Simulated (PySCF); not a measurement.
# As₂FGaH₁₀Si₂, an adsorbate on a surface model (As-capped Ga): NMR shifts

What NMR shifts should one expect for `[F][Ga]([AsH2])[AsH2]` with `[SiH3][SiH3]`?

Computed with PySCF 2.14.0; each step states its level. No surroundings beyond the atoms listed, unless a continuum is named. Atoms count from 0, parts from 1.

### Step 1. Starting point

16 atoms, charge 0, multiplicity 1; geometry: GFN2-xTB, MD frame. Parts: 1 = atoms 0–7, `[F][Ga]([AsH2])[AsH2]`, charge 0; 2 = atoms 8–15, `[SiH3][SiH3]`, charge 0.

### Step 2. NMR shieldings: 375 fs

Job settings and geometry (Å):

```
{"job": {"kind": "nmr", "xc": "PBE0", "basis": "pcSseg-1", "pop": false}, "charge": 0, "multiplicity": 1, "parts": [{"atoms": "0-7", "charge": 0, "multiplicity": 1}, {"atoms": "8-15", "charge": 0, "multiplicity": 1}]}
As     2.047626     2.910418     0.724848
Ga     2.097143     0.381790     0.145500
As     1.502659    -1.975850     0.764762
F      1.816626     0.154638    -1.627798
H      1.265996     2.847960    -0.450609
H      0.740247     2.516712     1.620076
H      2.511935    -2.492265    -0.205870
H      2.378715    -1.870304     1.876127
Si    -1.771307     0.069986     0.997853
Si    -3.079662    -1.904319     0.249170
H     -2.491977     1.258536     1.404951
H     -0.901514     0.355507    -0.193858
H     -0.689269    -0.122597     1.993855
H     -2.163033    -2.786680    -0.489118
H     -3.212807    -2.779753     1.435008
H     -4.378199    -1.656960    -0.550502
```

Method: GIAO PBE0/pcSseg-1 NMR shielding, non-relativistic, gas phase.

Command:

```
$ OMP_NUM_THREADS=1 python cluster_run.py task.json out
```

One launch serves the whole session: the jobs run in the order shown.

Log:

```text
coarse grid: 64928 points
cycle   1  E = -7079.4385948723  dE = -2.470e+00  |g| = 1.478e+00  |ddm| = 3.706e+00
cycle   2  E = -7078.9041788282  dE =  5.344e-01  |g| = 2.222e+00  |ddm| = 2.013e+00
cycle   3  E = -7079.5618237020  dE = -6.576e-01  |g| = 5.728e-01  |ddm| = 1.682e+00
cycle   4  E = -7079.6105108278  dE = -4.869e-02  |g| = 1.176e-01  |ddm| = 3.744e-01
cycle   5  E = -7079.6116300301  dE = -1.119e-03  |g| = 4.456e-02  |ddm| = 9.450e-02
cycle   6  E = -7079.6118380741  dE = -2.080e-04  |g| = 1.056e-02  |ddm| = 3.810e-02
cycle   7  E = -7079.6118535356  dE = -1.546e-05  |g| = 2.545e-03  |ddm| = 1.206e-02
cycle   8  E = -7079.6118549623  dE = -1.427e-06  |g| = 4.627e-04  |ddm| = 3.850e-03
final grid: 128616 points
cycle   9  E = -7079.6118763845  dE = -3.952e-08  |g| = 6.710e-04  |ddm| = 2.094e-03
cycle  10  E = -7079.6118763002  dE =  8.427e-08  |g| = 1.027e-03  |ddm| = 1.763e-03
cycle  11  E = -7079.6118764836  dE = -1.833e-07  |g| = 7.329e-05  |ddm| = 9.405e-04
cycle  12  E = -7079.6118764853  dE = -1.703e-09  |g| = 2.334e-05  |ddm| = 1.068e-04
cycle  13  E = -7079.6118764853  dE = -7.640e-11  |g| = 5.246e-06  |ddm| = 1.757e-05
converged SCF energy = -7079.6118764853

GIAO shielding tensors (ppm)
atom      isotropic    diamagn.    paramagn.     s11        s22        s33       span
  0 As    1814.254    2881.354   -1067.100   1644.611   1815.684   1982.466    337.855
  1 Ga    1305.323    2640.140   -1334.817    911.012   1265.922   1739.036    828.023
  2 As    1861.742    2880.039   -1018.297   1641.537   1877.157   2066.531    424.994
  3 F      170.881     481.026    -310.146     19.778    193.873    298.992    279.214
  4 H       30.427      33.419      -2.993     22.277     26.712     42.291     20.014
  5 H       27.920      29.380      -1.459     21.082     25.107     37.572     16.490
  6 H       29.387      29.832      -0.445     21.401     24.320     42.439     21.038
  7 H       30.740      31.273      -0.533     22.451     25.658     44.110     21.659
  8 Si     445.658     882.574    -436.916    412.046    441.847    483.081     71.035
  9 Si     456.920     879.735    -422.816    428.931    445.650    496.179     67.248
 10 H       28.285      31.284      -2.999     24.010     26.840     34.006      9.996
 11 H       27.370      33.620      -6.250     23.778     25.169     33.165      9.387
 12 H       27.946      32.550      -4.604     25.181     26.751     31.906      6.724
 13 H       27.621      30.341      -2.720     23.468     27.526     31.869      8.400
 14 H       27.585      28.341      -0.757     24.231     25.747     32.776      8.545
 15 H       26.893      27.387      -0.493     23.735     24.187     32.757      9.022

== part 1 alone, relaxed ==
coarse grid: 37272 points
cycle   1  E = -6497.1866009885  dE = -2.190e+00  |g| = 1.470e+00  |ddm| = 2.870e+00
cycle   2  E = -6496.6865517038  dE =  5.000e-01  |g| = 2.178e+00  |ddm| = 1.878e+00
cycle   3  E = -6497.3061187664  dE = -6.196e-01  |g| = 5.540e-01  |ddm| = 1.588e+00
cycle   4  E = -6497.3510375271  dE = -4.492e-02  |g| = 1.147e-01  |ddm| = 3.450e-01
cycle   5  E = -6497.3521129468  dE = -1.075e-03  |g| = 4.040e-02  |ddm| = 8.599e-02
cycle   6  E = -6497.3522756917  dE = -1.627e-04  |g| = 9.530e-03  |ddm| = 3.118e-02
cycle   7  E = -6497.3522873151  dE = -1.162e-05  |g| = 2.254e-03  |ddm| = 1.015e-02
cycle   8  E = -6497.3522883255  dE = -1.010e-06  |g| = 3.641e-04  |ddm| = 3.167e-03
final grid: 72536 points
cycle   9  E = -6497.3522418723  dE = -8.879e-08  |g| = 4.728e-04  |ddm| = 1.300e-03
cycle  10  E = -6497.3522418501  dE =  2.222e-08  |g| = 6.642e-04  |ddm| = 1.154e-03
cycle  11  E = -6497.3522419203  dE = -7.019e-08  |g| = 5.031e-05  |ddm| = 5.909e-04
cycle  12  E = -6497.3522419211  dE = -7.813e-10  |g| = 1.598e-05  |ddm| = 7.284e-05
converged SCF energy = -6497.3522419211

GIAO shielding tensors (ppm)
atom      isotropic    diamagn.    paramagn.     s11        s22        s33       span
  0 As    1923.555    2879.353    -955.798   1813.022   1893.819   2063.824    250.802
  1 Ga    1236.653    2636.700   -1400.047    837.538   1185.759   1686.662    849.124
  2 As    1927.820    2879.299    -951.479   1818.542   1913.300   2051.618    233.077
  3 F      197.023     476.780    -279.757      7.601    235.274    348.196    340.595
  4 H       29.620      29.042       0.577     22.283     24.816     41.760     19.477
  5 H       29.724      29.663       0.061     22.179     25.734     41.258     19.078
  6 H       29.678      29.019       0.659     22.424     24.833     41.778     19.354
  7 H       29.716      29.665       0.052     22.139     25.728     41.282     19.144

== part 2 alone, relaxed ==
coarse grid: 6968 points
cycle   1  E = -582.2820063812  dE = -2.564e-01  |g| = 1.069e-01  |ddm| = 2.309e+00
cycle   2  E = -582.2845100301  dE = -2.504e-03  |g| = 5.063e-02  |ddm| = 1.949e-01
cycle   3  E = -582.2850858469  dE = -5.758e-04  |g| = 1.084e-02  |ddm| = 6.528e-02
cycle   4  E = -582.2851244390  dE = -3.859e-05  |g| = 1.908e-03  |ddm| = 1.733e-02
cycle   5  E = -582.2851260252  dE = -1.586e-06  |g| = 1.977e-04  |ddm| = 3.859e-03
final grid: 56088 points
cycle   6  E = -582.2951954525  dE = -4.784e-06  |g| = 1.092e-03  |ddm| = 7.596e-03
cycle   7  E = -582.2951955082  dE = -5.576e-08  |g| = 5.382e-04  |ddm| = 1.221e-03
cycle   8  E = -582.2951955527  dE = -4.442e-08  |g| = 7.788e-05  |ddm| = 5.699e-04
cycle   9  E = -582.2951955548  dE = -2.122e-09  |g| = 7.016e-06  |ddm| = 1.175e-04
cycle  10  E = -582.2951955548  dE = -1.683e-11  |g| = 5.876e-07  |ddm| = 1.331e-05
converged SCF energy = -582.2951955548

GIAO shielding tensors (ppm)
atom      isotropic    diamagn.    paramagn.     s11        s22        s33       span
  0 Si     469.401     880.023    -410.622    464.623    465.177    478.402     13.780
  1 Si     469.409     880.021    -410.611    464.611    465.071    478.545     13.934
  2 H       28.269      29.009      -0.740     25.086     25.863     33.858      8.772
  3 H       28.266      29.002      -0.736     25.084     25.858     33.856      8.773
  4 H       28.268      29.000      -0.732     25.090     25.854     33.861      8.771
  5 H       28.267      28.998      -0.731     25.088     25.852     33.862      8.774
  6 H       28.266      29.001      -0.735     25.084     25.857     33.858      8.774
  7 H       28.265      29.003      -0.739     25.083     25.860     33.852      8.768
```

It took 1.7 min on 1 thread of Intel Xeon Platinum 8259CL at 2.50GHz, shared host; peak memory 1.1 GiB.

Shifts follow as δ = σ(reference) − σ, with reference shieldings (ppm) from runs at the same level and on the same kind of geometry: 1H TMS 31.72, 29Si TMS 349.2, 19F CFCl3 170.9, 75As AsH3 1989. The references are single molecules in the gas phase, so shifts against H2O, NH3, PH3, H3PO4 or CFCl3 are not on the usual liquid scales and can be off by tens of ppm. Shifts against hydride references such as AlH4− lie on their own scale. Each atom is listed at this fixed geometry, with no averaging over motion; a spectrum would average atoms that exchange fast.

| atoms | environment | σ (ppm) | δ (ppm) |
| --- | --- | --- | --- |
| H15 | hydrogen on a silicon bonded to Si | 26.89 | 4.82 |
| H11 | hydrogen on a silicon bonded to Si | 27.37 | 4.35 |
| H14 | hydrogen on a silicon bonded to Si | 27.58 | 4.13 |
| H13 | hydrogen on a silicon bonded to Si | 27.62 | 4.10 |
| H5 | hydrogen on an arsenic bonded to Ga | 27.92 | 3.80 |
| H12 | hydrogen on a silicon bonded to Si | 27.95 | 3.77 |
| H10 | hydrogen on a silicon bonded to Si | 28.29 | 3.43 |
| H6 | hydrogen on an arsenic bonded to Ga | 29.39 | 2.33 |
| H4 | hydrogen on an arsenic bonded to Ga | 30.43 | 1.29 |
| H7 | hydrogen on an arsenic bonded to Ga | 30.74 | 0.98 |
| As0 | arsenic bonded to Ga, 2 H | 1814 | 174 |
| As2 | arsenic bonded to Ga, 2 H | 1862 | 127 |
| Ga1 | Ga bonded to 2 As, F | 1305 | – |
| F3 | fluorine bonded to Ga | 170.9 | 0.1 |
| Si8 | silicon bonded to Si, 3 H | 445.7 | -96.5 |
| Si9 | silicon bonded to Si, 3 H | 456.9 | -107.8 |

### Step 3. NMR shieldings: 600 fs

Job settings and geometry (Å):

```
{"job": {"kind": "nmr", "xc": "PBE0", "basis": "pcSseg-1", "pop": false}, "charge": 0, "multiplicity": 1, "parts": [{"atoms": "0-7", "charge": 0, "multiplicity": 1}, {"atoms": "8-15", "charge": 0, "multiplicity": 1}]}
As     1.791476     2.996504     0.792491
Ga     1.650268     0.619517    -0.243993
As     1.826794    -1.838099     0.902561
F      2.214801     0.592122    -2.034770
H      0.820677     2.803408     1.878276
H      2.921687     2.547995     1.825297
H      2.930936    -1.852686    -0.185534
H      3.111820    -1.512908     1.965367
Si    -2.270756    -0.261275     1.286018
Si    -3.103687    -2.171356     0.148198
H     -3.494341     0.307358     2.054771
H     -1.786495     1.037973     0.739119
H     -1.299086    -0.714624     2.379546
H     -2.779859    -2.366742    -1.330319
H     -2.896660    -3.468769     0.878124
H     -4.569207    -2.034890     0.244945
```

Method: GIAO PBE0/pcSseg-1 NMR shielding, non-relativistic, gas phase.

Log:

```text
coarse grid: 64928 points
cycle   1  E = -7079.4225399526  dE = -2.741e+00  |g| = 1.482e+00  |ddm| = 3.606e+00
cycle   2  E = -7078.6513499118  dE =  7.712e-01  |g| = 2.486e+00  |ddm| = 2.088e+00
cycle   3  E = -7079.5329448641  dE = -8.816e-01  |g| = 6.667e-01  |ddm| = 1.772e+00
cycle   4  E = -7079.5997127307  dE = -6.677e-02  |g| = 1.336e-01  |ddm| = 4.223e-01
cycle   5  E = -7079.6012172585  dE = -1.505e-03  |g| = 5.814e-02  |ddm| = 1.219e-01
cycle   6  E = -7079.6015849270  dE = -3.677e-04  |g| = 1.447e-02  |ddm| = 5.262e-02
cycle   7  E = -7079.6016190880  dE = -3.416e-05  |g| = 4.026e-03  |ddm| = 1.717e-02
cycle   8  E = -7079.6016225079  dE = -3.420e-06  |g| = 1.123e-03  |ddm| = 6.136e-03
final grid: 128616 points
cycle   9  E = -7079.6016401122  dE =  2.870e-07  |g| = 1.756e-03  |ddm| = 4.241e-03
cycle  10  E = -7079.6016390640  dE =  1.048e-06  |g| = 2.817e-03  |ddm| = 5.892e-03
cycle  11  E = -7079.6016407975  dE = -1.734e-06  |g| = 1.939e-04  |ddm| = 3.570e-03
cycle  12  E = -7079.6016408029  dE = -5.384e-09  |g| = 3.526e-05  |ddm| = 1.473e-04
cycle  13  E = -7079.6016408031  dE = -1.892e-10  |g| = 7.446e-06  |ddm| = 3.064e-05
converged SCF energy = -7079.6016408031

GIAO shielding tensors (ppm)
atom      isotropic    diamagn.    paramagn.     s11        s22        s33       span
  0 As    1677.186    2877.360   -1200.174   1393.217   1639.996   1998.346    605.129
  1 Ga    1334.291    2637.066   -1302.775   1001.596   1270.126   1731.152    729.557
  2 As    1639.231    2877.392   -1238.161   1212.903   1740.196   1964.594    751.691
  3 F      166.661     477.165    -310.505    -48.016    232.933    315.064    363.080
  4 H       28.870      31.395      -2.526     21.998     25.107     39.504     17.507
  5 H       27.849      27.451       0.398     21.901     24.189     37.456     15.555
  6 H       27.699      28.040      -0.341     21.353     25.071     36.674     15.321
  7 H       26.513      26.147       0.365     21.106     22.529     35.904     14.797
  8 Si     459.371     879.435    -420.064    421.012    459.214    497.887     76.875
  9 Si     458.289     877.809    -419.520    432.890    457.143    484.834     51.943
 10 H       26.797      27.486      -0.689     22.852     25.064     32.475      9.624
 11 H       27.753      31.029      -3.275     23.768     26.643     32.849      9.081
 12 H       27.115      29.446      -2.331     24.084     26.179     31.083      7.000
 13 H       27.286      27.660      -0.373     23.893     25.725     32.241      8.349
 14 H       27.420      27.230       0.190     24.061     25.693     32.506      8.445
 15 H       27.783      27.101       0.682     23.908     25.612     33.830      9.923
```

Run time: 72 s. Hardware: 1 thread of Intel Xeon Platinum 8259CL at 2.50GHz, shared host; peak memory 1.2 GiB.

In short: σ As2 1639, As0 1677, Ga1 1334, F3 166.7, H7 26.51, H10 26.80 ppm.

### Step 4. Shielding tensors: 825 fs

Job settings and geometry (Å):

```
{"job": {"kind": "nmr", "xc": "PBE0", "basis": "pcSseg-1", "pop": false}, "charge": 0, "multiplicity": 1, "parts": [{"atoms": "0-7", "charge": 0, "multiplicity": 1}, {"atoms": "8-15", "charge": 0, "multiplicity": 1}]}
As     0.952730     2.758636     1.115866
Ga     1.858237     0.608854     0.193826
As     2.014868    -1.847250     0.681357
F      2.162728     1.243190    -1.552350
H      0.841958     3.429716    -0.307694
H     -0.364252     2.078025     0.940885
H      1.637218    -2.300499    -0.632434
H      3.488292    -1.549812     0.279282
Si    -2.717239    -0.697871     0.964003
Si    -3.084273    -2.329456    -0.581388
H     -2.791416    -1.144255     2.292263
H     -3.775190     0.192132     0.770855
H     -1.513272     0.155261     0.716047
H     -2.689116    -2.137893    -2.040914
H     -2.305453    -3.638933    -0.197734
H     -4.555978    -2.549877    -0.566354
```

With the program's defaults for keys left out, this is: GIAO PBE0/pcSseg-1 NMR shielding, non-relativistic, gas phase.

Log:

```text
coarse grid: 64928 points
cycle   1  E = -7079.4388226056  dE = -2.449e+00  |g| = 1.489e+00  |ddm| = 3.712e+00
cycle   2  E = -7078.6551676085  dE =  7.837e-01  |g| = 2.505e+00  |ddm| = 2.137e+00
cycle   3  E = -7079.5502185325  dE = -8.951e-01  |g| = 6.575e-01  |ddm| = 1.841e+00
cycle   4  E = -7079.6157173150  dE = -6.550e-02  |g| = 1.355e-01  |ddm| = 4.371e-01
cycle   5  E = -7079.6172537092  dE = -1.536e-03  |g| = 5.753e-02  |ddm| = 1.169e-01
cycle   6  E = -7079.6175889700  dE = -3.353e-04  |g| = 1.351e-02  |ddm| = 4.703e-02
cycle   7  E = -7079.6176164799  dE = -2.751e-05  |g| = 2.962e-03  |ddm| = 1.346e-02
cycle   8  E = -7079.6176180736  dE = -1.594e-06  |g| = 5.632e-04  |ddm| = 4.048e-03
final grid: 128616 points
cycle   9  E = -7079.6176150837  dE = -5.299e-08  |g| = 8.149e-04  |ddm| = 2.093e-03
cycle  10  E = -7079.6176149587  dE =  1.250e-07  |g| = 1.260e-03  |ddm| = 2.099e-03
cycle  11  E = -7079.6176152240  dE = -2.653e-07  |g| = 1.306e-04  |ddm| = 1.102e-03
cycle  12  E = -7079.6176152277  dE = -3.660e-09  |g| = 3.273e-05  |ddm| = 1.271e-04
cycle  13  E = -7079.6176152279  dE = -2.037e-10  |g| = 5.674e-06  |ddm| = 2.728e-05
converged SCF energy = -7079.6176152279

GIAO shielding tensors (ppm)
atom      isotropic    diamagn.    paramagn.     s11        s22        s33       span
  0 As    1737.122    2879.919   -1142.797   1504.363   1764.371   1942.631    438.269
  1 Ga    1259.782    2638.631   -1378.849    821.959   1201.874   1755.512    933.553
  2 As    1906.439    2878.714    -972.276   1781.055   1948.605   1989.656    208.600
  3 F      126.909     480.649    -353.739    -59.749    201.376    239.101    298.849
  4 H       27.477      28.896      -1.419     20.853     23.510     38.069     17.216
  5 H       28.813      31.901      -3.088     20.555     25.112     40.773     20.218
  6 H       30.334      32.207      -1.873     22.883     24.062     44.057     21.174
  7 H       29.121      26.822       2.300     21.981     25.087     40.296     18.315
  8 Si     470.889     882.425    -411.536    452.072    474.556    486.039     33.966
  9 Si     459.563     879.227    -419.665    435.155    448.741    494.792     59.636
 10 H       29.126      30.854      -1.728     25.749     27.003     34.626      8.876
 11 H       29.187      31.405      -2.217     25.188     27.298     35.077      9.889
 12 H       27.786      32.084      -4.298     22.058     24.519     36.781     14.723
 13 H       27.185      28.556      -1.371     24.025     25.782     31.748      7.724
 14 H       26.831      27.423      -0.592     23.678     25.554     31.260      7.582
 15 H       27.708      27.259       0.449     23.944     25.234     33.946     10.002
```

Wall time 75 s (1 thread of Intel Xeon Platinum 8259CL at 2.50GHz, shared host); peak memory 1.2 GiB.

In short: σ As0 1737, As2 1906, Ga1 1260, F3 126.9, H14 26.83, H13 27.18 ppm.

### Step 5. NMR shieldings: 1050 fs

Job settings and geometry (Å):

```
{"job": {"kind": "nmr", "xc": "PBE0", "basis": "pcSseg-1", "pop": false}, "charge": 0, "multiplicity": 1, "parts": [{"atoms": "0-7", "charge": 0, "multiplicity": 1}, {"atoms": "8-15", "charge": 0, "multiplicity": 1}]}
As     0.355089     2.674106     1.149581
Ga     1.383207     0.678676     0.280992
As     1.623925    -1.580936     0.869747
F      2.550991     0.951126    -1.150060
H      0.773521     2.318153     2.600112
H      1.828318     3.324321     1.165268
H      1.096887    -1.887735    -0.502955
H      2.978587    -1.455666     0.203221
Si    -1.867544    -1.300877     0.949589
Si    -2.309787    -2.422386    -1.090138
H     -0.969273    -2.078539     1.957330
H     -3.087300    -1.144002     1.677358
H     -1.538812     0.196557     0.780098
H     -1.585425    -3.691345    -1.381960
H     -3.618215    -2.914818    -0.953123
H     -2.176791    -1.645374    -2.234378
```

With the program's defaults for keys left out, this is: GIAO PBE0/pcSseg-1 NMR shielding, non-relativistic, gas phase.

Log:

```text
coarse grid: 64928 points
cycle   1  E = -7079.4430183560  dE = -2.327e+00  |g| = 1.489e+00  |ddm| = 3.762e+00
cycle   2  E = -7078.8196741865  dE =  6.233e-01  |g| = 2.338e+00  |ddm| = 2.125e+00
cycle   3  E = -7079.5600228922  dE = -7.403e-01  |g| = 6.095e-01  |ddm| = 1.843e+00
cycle   4  E = -7079.6162003146  dE = -5.618e-02  |g| = 1.254e-01  |ddm| = 4.167e-01
cycle   5  E = -7079.6174951832  dE = -1.295e-03  |g| = 4.938e-02  |ddm| = 1.019e-01
cycle   6  E = -7079.6177361780  dE = -2.410e-04  |g| = 1.092e-02  |ddm| = 3.959e-02
cycle   7  E = -7079.6177528991  dE = -1.672e-05  |g| = 2.461e-03  |ddm| = 1.123e-02
cycle   8  E = -7079.6177539715  dE = -1.072e-06  |g| = 4.554e-04  |ddm| = 3.429e-03
final grid: 128616 points
cycle   9  E = -7079.6177160079  dE = -9.981e-08  |g| = 6.108e-04  |ddm| = 1.904e-03
cycle  10  E = -7079.6177159572  dE =  5.074e-08  |g| = 8.819e-04  |ddm| = 1.551e-03
cycle  11  E = -7079.6177160842  dE = -1.270e-07  |g| = 9.755e-05  |ddm| = 8.013e-04
cycle  12  E = -7079.6177160860  dE = -1.870e-09  |g| = 2.453e-05  |ddm| = 9.535e-05
cycle  13  E = -7079.6177160861  dE = -8.367e-11  |g| = 6.219e-06  |ddm| = 2.197e-05
converged SCF energy = -7079.6177160861

GIAO shielding tensors (ppm)
atom      isotropic    diamagn.    paramagn.     s11        s22        s33       span
  0 As    1913.035    2877.007    -963.972   1715.141   1904.677   2119.286    404.145
  1 Ga    1172.433    2637.933   -1465.501    663.742   1112.788   1740.768   1077.026
  2 As    1965.635    2881.644    -916.009   1838.181   1996.739   2061.985    223.804
  3 F      177.556     478.360    -300.804     -7.722    238.940    301.448    309.170
  4 H       28.974      28.421       0.553     21.975     24.750     40.198     18.222
  5 H       27.946      26.088       1.858     21.179     23.611     39.049     17.870
  6 H       30.283      32.358      -2.075     24.007     25.430     41.411     17.404
  7 H       29.314      29.711      -0.397     20.635     24.744     42.562     21.927
  8 Si     456.924     879.846    -422.923    430.329    444.901    495.541     65.212
  9 Si     471.042     879.425    -408.382    440.268    464.315    508.543     68.275
 10 H       26.034      28.670      -2.636     21.055     27.616     29.432      8.377
 11 H       28.451      29.680      -1.229     24.285     26.015     35.053     10.768
 12 H       27.031      30.470      -3.438     21.189     26.083     33.823     12.634
 13 H       27.904      28.109      -0.205     24.168     26.655     32.890      8.722
 14 H       29.038      28.797       0.240     24.708     26.379     36.027     11.319
 15 H       29.433      30.028      -0.595     25.344     27.749     35.207      9.863
```

Wall time 80 s (1 thread of Intel Xeon Platinum 8259CL at 2.50GHz, shared host); peak memory 1.2 GiB.

In short: σ As0 1913, As2 1966, Ga1 1172, F3 177.6, H10 26.03, H12 27.03 ppm.

(Continued in part 2 of 2.)
